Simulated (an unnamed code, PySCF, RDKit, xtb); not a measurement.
**CH6AlB2F: from the formula to a structure**

Task: start from the formula CH6AlB2F, draw up candidate structures, narrow them down in stages, and characterise the one that lies lowest at 600 K.

The funnel: GFN2-xTB relaxations, single points with a density functional, relaxations at r2SCAN-D4/def2-SVP, harmonic vibrations, and a last energy at a higher level. All values are calculated.

4 further runs of the same task are left out: 4 set aside as unsound or not needed.

## (1) Candidates

All bonding patterns within simple valence rules are listed by program: one Lewis structure each, at most two rings and one unusual centre or charged pair. O–O, O–halogen and N–halogen bonds and N–N–N chains are not drawn. That gives 32 candidates.

c001 CB[BH][AlH][F]; c007 FCB[BH][AlH2]; c028 B[C@H]([AlH2])BF; c045 BC[BH][AlH][F]; c052 [BH2][AlH][BH]CF; c080 [CH3][AlH][BH]BF; c096 B[C@H](F)[BH][AlH2]; c141 CB(F)[BH][AlH2]; c152 B[CH2][Al]([BH2])[F]; c243 B[B]([AlH2])CF; c278 BB[CH2][AlH][F]; c281 FBC[BH][AlH2]; c298 CB[B](F)[AlH2]; c324 [BH2][Al]([F])[BH]C; c391 B[CH](B)[AlH][F]; c395 C[BH][AlH][BH]F; c439 BB(F)[CH2][AlH2]; c468 B[B](C)[AlH][F]; c524 B[B](F)[AlH][CH3]; c575 BB[C@H](F)[AlH2]; c655 [BH2][AlH][C@H](B)F; c696 [BH2][Al]([CH3])[BH]F; c725 [BH2][AlH][B](C)F; c727 [BH2][AlH][CH2]BF; c840 FBB[CH2][AlH2]; c858 [BH2][Al]([BH2])[CH2]F; c876 B[BH][AlH][CH2]F; c893 B[C](B)(F)[AlH2]; c904 B[BH][Al]([CH3])[F]; c973 C[B]([AlH2])BF; c976 BC[B](F)[AlH2]; c989 B[CH2][AlH][BH]F.

Candidates are built by distance geometry, with a force field where one applies, in up to four conformers (letters a to d). 5 starts with atoms placed at random are added, to find patterns that the rules miss.

## (2) Cheap relaxation of all starts

All 80 starts are relaxed the same way. One of them, c840b (enumerated, embedded by distance geometry and UFF), in full:

The input, start.xyz:

```xyz
11
c840b
C     -1.689994     1.925981    -0.636616
Al     0.333658     1.547916    -0.648619
B     -2.525840     0.254177     1.516410
B     -2.513082     0.658811    -0.092977
F     -3.360608    -0.820823     1.927048
H     -1.937749     0.929602     2.270008
H     -3.160036     0.030802    -0.844575
H     -1.962488     2.124058    -1.704550
H     -1.896420     2.810675     0.004448
H      0.981431     1.507648     0.829920
H      0.858944     0.494649    -1.689703
```

The run is started by

```console
$ xtb start.xyz --gfn 2 --opt
```

What it wrote (excerpt; [...] marks lines left out):

```text
* xtb version 6.7.1
[...]
          :  # basis functions                  32          :
[...]
          :  # electrons                        26          :
[...]
          :  Hamiltonian                  GFN2-xTB          :
[...]
          :  net charge                          0          :
          :  unpaired electrons                  0          :
[...]
   *** convergence criteria satisfied after 14 iterations ***
[...]
   *** GEOMETRY OPTIMIZATION CONVERGED AFTER 34 ITERATIONS ***
[...]
   *** convergence criteria satisfied after 3 iterations ***
[...]
         ::                     SUMMARY                     ::
         :::::::::::::::::::::::::::::::::::::::::::::::::::::
         :: total energy             -13.470102057695 Eh    ::
         :: gradient norm              0.000288665443 Eh/a0 ::
         :: HOMO-LUMO gap              3.554752489319 eV    ::
         ::.................................................::
         :: SCC energy               -13.581669779589 Eh    ::
         :: -> isotropic ES            0.069680632499 Eh    ::
         :: -> anisotropic ES          0.006144050382 Eh    ::
         :: -> anisotropic XC         -0.009883326566 Eh    ::
         :: -> dispersion             -0.005322612342 Eh    ::
         :: repulsion energy           0.111567721894 Eh    ::
         :: add. restraining           0.000000000000 Eh    ::
         :: total charge              -0.000000000000 e     ::
         :::::::::::::::::::::::::::::::::::::::::::::::::::::
[...]
        13        2.0000           -0.3793789             -10.3234 (HOMO)
        14                         -0.2487441              -6.7687 (LUMO)
[...]
          | TOTAL ENERGY              -13.470102057695 Eh   |
          | GRADIENT NORM               0.000288665443 Eh/α |
          | HOMO-LUMO GAP               3.554752489319 eV   |
           -------------------------------------------------
[...]
```

## (3) What the search left

80 of the 80 relaxations converged; 15 ended on a minimum already found. 65 distinct structures remain, the lowest 22 here:

| label | start | SMILES after | spin | energy (kcal/mol) | note |
| --- | --- | --- | --- | --- | --- |
| c391a | drawn | [BH2][CH]1[BH2][AlH]1[F] ‡ | singlet | 0.0 | bonds changed |
| c278a | drawn | BB[CH2][AlH][F] | singlet | 15.7 |  |
| c278b | drawn | BB[CH2][AlH][F] | singlet | 15.7 |  |
| c576 | random and drawn | [BH][CH]([BH2])[AlH2][F] ‡ | singlet | 17.4 |  |
| c028b | drawn | [BH2][CH]1[BH][F][AlH2]1 ‡ | singlet | 18.0 | bonds changed |
| c575b | drawn | [BH][CH]([BH2])[AlH2][F] ‡ | singlet | 18.3 | bonds changed |
| c575c | drawn | [BH][CH]([BH2])[AlH2][F] ‡ | singlet | 18.3 | bonds changed |
| c045c | drawn | BC[BH][AlH][F] | singlet | 18.4 |  |
| c045a | drawn | BC[BH][AlH][F] | singlet | 18.5 |  |
| c045b | drawn | BC[BH][AlH][F] | singlet | 18.7 |  |
| c468a | drawn | [CH3][B]1[BH2][AlH]1[F] ‡ | singlet | 21.1 | bonds changed |
| c001b | drawn | CB[BH][AlH][F] | singlet | 25.3 |  |
| c001a | drawn | CB[BH][AlH][F] | singlet | 25.3 |  |
| c028c | drawn | [F][BH][CH]1[BH2][AlH2]1 ‡ | singlet | 25.5 | bonds changed |
| c152b | drawn | B[CH2][Al]([BH2])[F] | singlet | 26.5 |  |
| c152c | drawn | B[CH2][Al]([BH2])[F] | singlet | 28.4 |  |
| c893a | drawn | [BH2][C]([BH2])[AlH2][F] ‡ | singlet | 29.2 | bonds changed |
| c904a | drawn | [CH3][Al]1([F])[BH][BH2]1 ‡ | singlet | 31.7 | bonds changed |
| c439c | drawn | [BH2][B]1[CH2][AlH2][F]1 ‡ | singlet | 35.9 | bonds changed |
| c281c | drawn | [BH]1[CH2][BH][AlH2][F]1 ‡ | singlet | 39.3 | bonds changed |
| c840b | drawn | FBB[CH2][AlH2] | singlet | 42.0 |  |
| c840a | drawn and random | FBB[CH2][AlH2] | singlet | 42.0 |  |

‡ marks the bonded skeleton alone, with all bonds drawn single: no Lewis structure was assigned that passes a check against the bond lengths.

## (4) Second filter: single points

A choice of the minima (the low ones first, few conformers of a pattern, up to a cap) and the lowest that fell apart get a single point at r2SCAN-D4/def2-SVP on the tight-binding geometry, and one at HF/STO-3G for comparison. The lowest singlets are also tried as triplets at the same geometry (label ending in t). Within 25 kcal/mol but not screened, among others: c575c, c045b. The first, c391a:

The input, input.yaml:

```yaml
crystal:
  periodic: [false, false, false]
  atoms:
    - {symbol: C, position_ang: [-0.389381, -0.393125, 0.567457]}
    - {symbol: Al, position_ang: [-0.765017, 1.579851, 0.857177]}
    - {symbol: B, position_ang: [0.516095, 0.152262, -0.558466]}
    - {symbol: B, position_ang: [0.237273, -0.837600, 1.900547]}
    - {symbol: F, position_ang: [0.174609, 2.691742, 1.625489]}
    - {symbol: H, position_ang: [0.184984, 0.081194, -1.685722]}
    - {symbol: H, position_ang: [1.570868, 0.618044, -0.304755]}
    - {symbol: H, position_ang: [-1.307874, -0.891448, 0.248790]}
    - {symbol: H, position_ang: [-0.195232, -1.760727, 2.482160]}
    - {symbol: H, position_ang: [1.176315, -0.275954, 2.330012]}
    - {symbol: H, position_ang: [-2.119396, 2.166505, 0.465968]}
basis:
  gaussian:
    orbitals: def2-SVP
hamiltonian:
  xc: {name: r2SCAN}
  dispersion: d4
scf:
  lower_state_search: off
```

The run is started by

```console
$ dft run input.yaml --threads 2 --pin off --max-ram 4350MiB --events-out events.jsonl --progress --plain --runs-dir runs
```

What it wrote (excerpt; [...] marks lines left out):

```text
Warning: RAYON_NUM_THREADS=2 ignored (pool sized by the plan → 2); use --threads N
Functional definition: r2SCAN
  name "r2SCAN"
[...]
1155 factors; their error is unknown
[...]
mean field -11792.54431205 eV, -433.3680101944 hartree, gradient 5.4e-6 eV, S^2 0.000000; 0 other end points of the search recorded, 0 dependent functions left out
reference -11792.54432539 eV, -433.3680106843 hartree; 22, 22 occupied and 82, 82 virtual orbitals, 1155 factors
Total energy: -11792.59608938 eV, -433.3699129760 hartree
Checks for a lower state left out: stability, starts, cluster_reference, orbital_swaps, neighbouring_geometries, increment
```

Wall time 1.7 s (2 threads of Arm Neoverse V2, shared host).

Relative energies in kcal/mol, each column from its lowest structure that stays in one piece:

| label | SMILES | spin | GFN2-xTB | HF/STO-3G | r2SCAN-D4/def2-SVP |
| --- | --- | --- | --- | --- | --- |
| c391a | [BH2][CH]1[BH2][AlH]1[F] ‡ | singlet | 0.0 | 17.5 | 0.0 |
| c028b | [BH2][CH]1[BH][F][AlH2]1 ‡ | singlet | 18.0 | 0.0 | 3.5 |
| c278a | BB[CH2][AlH][F] | singlet | 15.7 | 26.1 | 11.4 |
| c278b | BB[CH2][AlH][F] | singlet | 15.7 | 27.5 | 11.7 |
| c468a | [CH3][B]1[BH2][AlH]1[F] ‡ | singlet | 21.1 | 53.4 | 11.8 |
| c045a | BC[BH][AlH][F] | singlet | 18.5 | 38.8 | 21.6 |
| c045c | BC[BH][AlH][F] | singlet | 18.4 | 43.1 | 23.0 |
| c575b | [BH][CH]([BH2])[AlH2][F] ‡ | singlet | 18.3 | 84.8 | 31.3 |
| c576 | [BH][CH]([BH2])[AlH2][F] ‡ | singlet | 17.4 | 86.0 | 34.5 |
| c391at | [BH2][CH]1[BH2][AlH]1[F] ‡ | triplet | – | – | 86.1 |
| c278at | BB[CH2][AlH][F] | triplet | – | – | 97.9 |
| c028bt | [BH2][CH]1[BH][F][AlH2]1 ‡ | triplet | – | – | 99.8 |

‡ marks the bonded skeleton alone, with all bonds drawn single: no Lewis structure was assigned that passes a check against the bond lengths.

Measured from c391a, GFN2-xTB misplaces c576 by 17 kcal/mol against r2SCAN-D4/def2-SVP, so minima dropped on its energies alone could hide the lowest isomer.

## (5) Third filter: density-functional geometries

5 candidates are relaxed at r2SCAN-D4/def2-SVP (chosen among the lowest in one piece). The first, c391a:

Edit input.yaml of step 4 so:

```diff
@@ -17,6 +17,8 @@
     orbitals: def2-SVP
-hamiltonian:
-  xc: {name: r2SCAN}
-  dispersion: d4
 scf:
   lower_state_search: off
+relax:
+  f_tol: 0.003
+hamiltonian:
+  xc: r2scan
+  dispersion: d4
```

The run is started by

```console
$ dft run input.yaml --threads 2 --pin off --max-ram 4350MiB --events-out events.jsonl --progress --plain --runs-dir runs
```

What it wrote:

```text
Warning: RAYON_NUM_THREADS=2 ignored (pool sized by the plan → 2); use --threads N
The last accepted step is kept in runs//last_step.txt (removed where the run ends without a failure and the disk answers)
[... 2 set-up lines as earlier in the session ...]
  parameter k0 = 0.174
  parameter k1 = 0.065
  parameter a1 = 4.9479
  exchange = r2scan_x(k0 = k0, k1 = k1, a1 = a1)
  correlation = r2scan_c
these checks for a lower state are left out or cut short: stability, starts, cluster_reference, orbital_swaps, neighbouring_geometries, increment
1155 factors; their error is unknown
mean field evaluation 1: about -11784.8376 eV, gradient 5.7e1 eV
mean field evaluation 2: about -11770.9282 eV, gradient 9.5e1 eV
mean field evaluation 4: about -11792.5201 eV, gradient 5.2e0 eV
mean field evaluation 8: about -11792.5927 eV, gradient 1.2e-1 eV
mean field evaluation 16: about -11792.5443 eV, gradient 7.2e-5 eV
mean field -11792.54431191 eV, -433.3680101889 hartree, gradient 4.0e-6 eV, S^2 0.000000; 0 other end points of the search recorded, 0 dependent functions left out
the calculation of the forces begins
reference -11792.54432524 eV, -433.3680106789 hartree; 22, 22 occupied and 82, 82 virtual orbitals, 1155 factors
relax step   1: F+E_penalty+E_count = -11792.59607590 eV  Δ(F+E_penalty+E_count) = +0.000e0 eV  max|allowed force component| = 1.292e0 eV/Å  Δτ_max = 0.0000 Å  (17 SCF iters, accepted)
these checks for a lower state are left out or cut short: stability, starts, cluster_reference, orbital_swaps, neighbouring_geometries, increment
1155 factors; their error is unknown
mean field -11792.69843046 eV, -433.3736739412 hartree, gradient 2.1e-6 eV, S^2 0.000000; 0 other end points of the search recorded, 0 dependent functions left out
the calculation of the forces begins
reference -11792.69844364 eV, -433.3736744256 hartree; 22, 22 occupied and 82, 82 virtual orbitals, 1155 factors
relax step   2: F+E_penalty+E_count = -11792.75043006 eV  Δ(F+E_penalty+E_count) = -1.544e-1 eV  max|allowed force component| = 1.002e0 eV/Å  Δτ_max = 0.1635 Å  (19 SCF iters, accepted)
these checks for a lower state are left out or cut short: stability, starts, cluster_reference, orbital_swaps, neighbouring_geometries, increment
1155 factors; their error is unknown
mean field evaluation 32: about -11792.7835 eV, gradient 7.0e-5 eV
mean field -11792.78350277 eV, -433.3768002911 hartree, gradient 1.5e-6 eV, S^2 0.000000; 0 other end points of the search recorded, 0 dependent functions left out
the calculation of the forces begins
reference -11792.78351593 eV, -433.3768007746 hartree; 22, 22 occupied and 82, 82 virtual orbitals, 1155 factors
relax step   3: F+E_penalty+E_count = -11792.83549659 eV  Δ(F+E_penalty+E_count) = -8.507e-2 eV  max|allowed force component| = 2.880e-1 eV/Å  Δτ_max = 0.1000 Å  (19 SCF iters, accepted)
[... from here on, the SCF cycles and remarks between the steps are left out ...]
relax step   4: F+E_penalty+E_count = -11792.88306081 eV  Δ(F+E_penalty+E_count) = -4.756e-2 eV  max|allowed force component| = 1.903e-1 eV/Å  Δτ_max = 0.1998 Å  (19 SCF iters, accepted)
relax step   5: F+E_penalty+E_count = -11792.89379277 eV  Δ(F+E_penalty+E_count) = -1.073e-2 eV  max|allowed force component| = 3.690e-1 eV/Å  Δτ_max = 0.1998 Å  (19 SCF iters, accepted)
relax step   6: F+E_penalty+E_count = -11792.90270597 eV  Δ(F+E_penalty+E_count) = -8.913e-3 eV  max|allowed force component| = 1.015e-1 eV/Å  Δτ_max = 0.0673 Å  (19 SCF iters, accepted)
relax step   7: F+E_penalty+E_count = -11792.90446129 eV  Δ(F+E_penalty+E_count) = -1.755e-3 eV  max|allowed force component| = 1.143e-1 eV/Å  Δτ_max = 0.0531 Å  (19 SCF iters, accepted)
relax step   8: F+E_penalty+E_count = -11792.90558679 eV  Δ(F+E_penalty+E_count) = -1.126e-3 eV  max|allowed force component| = 1.003e-2 eV/Å  Δτ_max = 0.0263 Å  (20 SCF iters, accepted)
relax step   9: F+E_penalty+E_count = -11792.90570781 eV  Δ(F+E_penalty+E_count) = -1.210e-4 eV  max|allowed force component| = 7.768e-3 eV/Å  Δτ_max = 0.0199 Å  (20 SCF iters, accepted)
relax step  10: F+E_penalty+E_count = -11792.90576897 eV  Δ(F+E_penalty+E_count) = -6.116e-5 eV  max|allowed force component| = 1.257e-2 eV/Å  Δτ_max = 0.0289 Å  (20 SCF iters, accepted)
relax step  11: F+E_penalty+E_count = -11792.90581493 eV  Δ(F+E_penalty+E_count) = -4.596e-5 eV  max|allowed force component| = 2.082e-2 eV/Å  Δτ_max = 0.0197 Å  (20 SCF iters, accepted)
relax step  12: F+E_penalty+E_count = -11792.90586460 eV  Δ(F+E_penalty+E_count) = -4.967e-5 eV  max|allowed force component| = 1.335e-2 eV/Å  Δτ_max = 0.0045 Å  (13 SCF iters, accepted)
relax step  13: F+E_penalty+E_count = -11792.90590916 eV  Δ(F+E_penalty+E_count) = -4.456e-5 eV  max|allowed force component| = 1.456e-2 eV/Å  Δτ_max = 0.0168 Å  (20 SCF iters, accepted)
relax step  14: F+E_penalty+E_count = -11792.90593393 eV  Δ(F+E_penalty+E_count) = -2.477e-5 eV  max|allowed force component| = 1.236e-2 eV/Å  Δτ_max = 0.0142 Å  (21 SCF iters, accepted)
relax step  15: F+E_penalty+E_count = -11792.90594200 eV  Δ(F+E_penalty+E_count) = -8.065e-6 eV  max|allowed force component| = 8.291e-3 eV/Å  Δτ_max = 0.0022 Å  (13 SCF iters, accepted)
relax step  16: F+E_penalty+E_count = -11792.90594723 eV  Δ(F+E_penalty+E_count) = -5.231e-6 eV  max|allowed force component| = 3.283e-3 eV/Å  Δτ_max = 0.0040 Å  (14 SCF iters, accepted)
these checks for a lower state are left out or cut short: stability, starts, cluster_reference, orbital_swaps, neighbouring_geometries, increment
1155 factors; their error is unknown
mean field evaluation 128: about -11792.8539 eV, gradient 1.5e-6 eV
mean field -11792.85388024 eV, -433.3793866153 hartree, gradient 1.5e-6 eV, S^2 0.000000; 0 other end points of the search recorded, 0 dependent functions left out
the calculation of the forces begins
reference -11792.85389332 eV, -433.3793870961 hartree; 22, 22 occupied and 82, 82 virtual orbitals, 1155 factors
relax step  17: F+E_penalty+E_count = -11792.90594850 eV  Δ(F+E_penalty+E_count) = -1.268e-6 eV  max|allowed force component| = 1.629e-3 eV/Å  Δτ_max = 0.0020 Å  (13 SCF iters, accepted)
Total energy: -11792.90596158 eV, -433.3813005694 hartree
Atom 0 at    -0.505074    -0.276930     0.458995 Å, force    -0.001502     0.001629     0.000852 eV/Å
Atom 1 at    -0.845554     1.584320     1.000748 Å, force     0.000400    -0.001359    -0.000672 eV/Å
Atom 2 at     0.609471     0.039040    -0.543687 Å, force     0.001120     0.000989    -0.000655 eV/Å
Atom 3 at     0.177208    -0.709957     1.760703 Å, force     0.001191     0.000206    -0.000066 eV/Å
Atom 4 at     0.353279     2.597257     1.552530 Å, force     0.000186    -0.000117     0.000246 eV/Å
Atom 5 at     0.541570    -0.398328    -1.668381 Å, force    -0.000094    -0.000211     0.000004 eV/Å
Atom 6 at     1.558199     0.724205    -0.235385 Å, force     0.000002    -0.000565     0.000209 eV/Å
Atom 7 at    -1.390922    -0.827309     0.113844 Å, force    -0.000073    -0.000463     0.000428 eV/Å
Atom 8 at    -0.209156    -1.700051     2.336239 Å, force    -0.000525    -0.000003    -0.000131 eV/Å
Atom 9 at     1.095486    -0.077175     2.230839 Å, force    -0.000065    -0.000143    -0.000116 eV/Å
Atom 10 at    -2.301264     2.175671     0.922211 Å, force    -0.000642     0.000037    -0.000099 eV/Å
Dipole moment:    -0.317149    -0.161398    -0.111543 e Å
Checks for a lower state left out: stability, starts, cluster_reference, orbital_swaps, neighbouring_geometries, increment
```

Wall time 35 s (2 threads of Arm Neoverse V2, shared host).

Energy change by step (eV): 0.0000, -0.1544, -0.2394, -0.2870, -0.2977, -0.3066, -0.3084, -0.3095, -0.3096, -0.3097, -0.3097, -0.3098, -0.3098, -0.3099, -0.3099, -0.3099, -0.3099.

After the run. Bond lengths: C1–Al2 1.968 Å, C1–B3 1.532 Å, C1–B4 1.532 Å, Al2–F5 1.664 Å, B3–H6 1.209 Å, B3–H7 1.210 Å, C1–H8 1.099 Å, B4–H9 1.209 Å, B4–H10 1.210 Å, Al2–H11 1.573 Å. Some angles: C1–Al2–F5 122.8°, Al2–C1–B3 96.4°, Al2–C1–B4 96.3°, B3–C1–B4 106.9°, C1–Al2–H11 120.1°, F5–Al2–H11 117.0°, Al2–C1–H8 114.9°, B3–C1–H8 119.0°, B4–C1–H8 119.0°, C1–B3–H6 119.6°.

(Continued in part 2 of 3.)
